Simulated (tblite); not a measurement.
**InCl2F (SMILES [F][In]([Cl])[Cl]) at GFN2-xTB**

Aim: a geometry optimisation of InCl2F. 

The results are computed with tblite 0.8.0.

12 further runs of the same task are left out: 12 set aside as unsound or not needed.

### 1 Starting point

InCl2F has 4 atoms, charge 0, and is taken as a singlet. SMILES: `[F][In]([Cl])[Cl]`. The shape comes from GFN2-xTB, which is rough for such elements, and wasn't checked as a minimum. The run starts from this shape.

Bond lengths: In1–Cl2 2.288 Å, In1–Cl3 2.288 Å, In1–F4 1.977 Å. Angles: Cl2–In1–Cl3 131.3°, Cl2–In1–F4 114.3°, Cl3–In1–F4 114.4°.

### 2 A structure relaxation at GFN2-xTB

File geom.xyz:

```xyz
4

In     0.011420     0.019530     0.004260
Cl     2.285790    -0.233540     0.013090
Cl    -1.299600     1.894950    -0.018080
F     -0.997610    -1.680940     0.000730
```

File calc.py:

```python
import json
import numpy as np
from tblite.interface import Calculator
from tblite.interface import symbols_to_numbers
from scipy.optimize import minimize

symbols = list(map(str, np.loadtxt("geom.xyz", skiprows=2, usecols=0, dtype=str, ndmin=1)))
numbers = np.array(symbols_to_numbers(symbols))
positions = np.loadtxt("geom.xyz", skiprows=2, usecols=(1, 2, 3), ndmin=2) / 0.529177210903

calculator = Calculator("GFN2-xTB", numbers, positions, charge=0, uhf=0)
calculator.set("verbosity", 0)
calculator.set("accuracy", 0.01)
last, frames, energies, grads = [None], [], [], []

def fun(x):
    calculator.update(x.reshape(-1, 3))
    last[0] = calculator.singlepoint(last[0])
    return float(last[0].get('energy')), last[0].get('gradient').ravel()

def show(x):
    e, g = fun(x)
    frames.append(x.reshape(-1, 3).tolist())
    energies.append(e)
    grads.append(g.reshape(-1, 3).tolist())
    print(f"{len(energies) - 1:4d} {e:16.9f} {np.abs(g).max():12.3e} {np.linalg.norm(g):12.3e}")

print("step      energy/Eh       max grad     grad norm")
show(positions.ravel())
opt = minimize(fun, positions.ravel(), jac=True, method="BFGS", callback=show, options={"gtol": 3e-05, "maxiter": 500})
print("converged:", opt.success, "-", opt.message)
fun(opt.x)
sp = last[0]
final = opt.x.reshape(-1, 3)
print("final geometry (angstrom)")
for s, p in zip(symbols, final * 0.529177210903):
    print(f"{s:<2} {p[0]:12.6f} {p[1]:12.6f} {p[2]:12.6f}")
print(f"Total energy: {sp.get('energy') * 627.5095:.8f} kcal/mol")
eps = np.atleast_2d(sp.get("orbital-energies")) * 27.211386
occ = np.atleast_2d(sp.get("orbital-occupations"))
filled = occ.sum(axis=0) if eps.shape[0] == 1 else occ[0]
homo = np.nonzero(filled > 0.5)[0].max()
print("  MO   occupation   energy/eV")
for i in range(max(0, homo - 4), min(eps.shape[1], homo + 5)):
    print(f"{i + 1:4d} {filled[i]:10.4f} {eps[0, i]:12.4f}")
mu = sp.get("dipole") * 2.541746
print(f"|mu|: {np.linalg.norm(mu):.4f} D, components " + " ".join(f"{c:.4f}" for c in mu))
q = sp.get("charges")
print("Charges:", " ".join(f"{s}{i + 1}={c:+.4f}" for i, (s, c) in enumerate(zip(symbols, q))))
out = {k: np.asarray(sp.get(k)).tolist() for k in ("energy", "gradient", "charges", "dipole", "orbital-energies", "orbital-occupations")}
out.update(symbols=symbols, positions=(positions * 0.529177210903).tolist(), final=final.tolist(), frames=frames, step_energies=energies, grads=grads, success=bool(opt.success))
json.dump(out, open("results.json", "w"))
```

Started as:

```console
$ python calc.py
```

What it wrote:

```text
step      energy/Eh       max grad     grad norm
   0    -15.184010596    1.404e-04    2.758e-04
   1    -15.184010667    1.379e-04    2.457e-04
   2    -15.184010795    1.321e-04    1.932e-04
   3    -15.184010975    1.177e-04    1.557e-04
   4    -15.184011045    1.048e-04    1.955e-04
   5    -15.184011102    1.132e-04    2.139e-04
   6    -15.184011200    1.142e-04    2.138e-04
   7    -15.184011348    1.006e-04    1.800e-04
   8    -15.184011443    7.504e-05    1.334e-04
   9    -15.184011473    6.793e-05    1.162e-04
  10    -15.184011501    7.027e-05    1.058e-04
  11    -15.184011524    5.810e-05    9.196e-05
  12    -15.184011548    3.731e-05    6.041e-05
  13    -15.184011558    1.787e-05    3.142e-05
converged: True - Optimization terminated successfully.
final geometry (angstrom)
In     0.011482     0.019344    -0.000007
Cl     2.285189    -0.232845     0.014528
Cl    -1.298778     1.894684    -0.016629
F     -0.997892    -1.681183     0.002107
Total energy: -9528.11150094 kcal/mol
  MO   occupation   energy/eV
   8     2.0000     -12.9416
   9     2.0000     -12.9211
  10     2.0000     -12.9032
  11     2.0000     -12.7972
  12     2.0000     -12.7226
  13     0.0000      -9.7626
  14     0.0000      -4.6225
  15     0.0000      -1.4408
  16     0.0000      -1.1321
|mu|: 2.6218 D, components 1.3383 2.2545 -0.0028
Charges: In1=+0.3134 Cl2=-0.0149 Cl3=-0.0149 F4=-0.2836
```

Run time: 0.72 s. Hardware: 1 thread of Intel Xeon at 2.70GHz, shared host.

The path in brief:

| step | energy from the first frame kept (eV) | largest force (eV/Å) |
| --- | --- | --- |
| 0 | 0.0000 | 0.0096 |
| 1 | 0.0000 | 0.0087 |
| 2 | 0.0000 | 0.0072 |
| 3 | 0.0000 | 0.0068 |
| 4 | 0.0000 | 0.0084 |
| 5 | 0.0000 | 0.0088 |
| 6 | 0.0000 | 0.0082 |
| 7 | 0.0000 | 0.0056 |
| 8 | 0.0000 | 0.0045 |
| 9 | 0.0000 | 0.0041 |
| 10 | 0.0000 | 0.0043 |
| 11 | 0.0000 | 0.0035 |
| 12 | 0.0000 | 0.0020 |
| 13 | 0.0000 | 0.0012 |

After the run. Bond lengths: In1–Cl2 2.288 Å, In1–Cl3 2.288 Å, In1–F4 1.978 Å. Angles: Cl2–In1–Cl3 131.3°, Cl2–In1–F4 114.4°, Cl3–In1–F4 114.4°.

### 3 What came out

At GFN2-xTB:

| quantity | value |
| --- | --- |
| total energy at the end | -15.18401 Eh |
| dipole moment | 2.62 D |
| HOMO energy | -12.72 eV |
| LUMO energy | -9.76 eV |
| HOMO–LUMO gap | 2.96 eV |

At the final geometry: Bond lengths: In1–Cl2 2.288 Å, In1–Cl3 2.288 Å, In1–F4 1.978 Å. Angles: Cl2–In1–Cl3 131.3°, Cl2–In1–F4 114.4°, Cl3–In1–F4 114.4°. The optimisation took 13 steps and changed the energy by -0.000 eV.
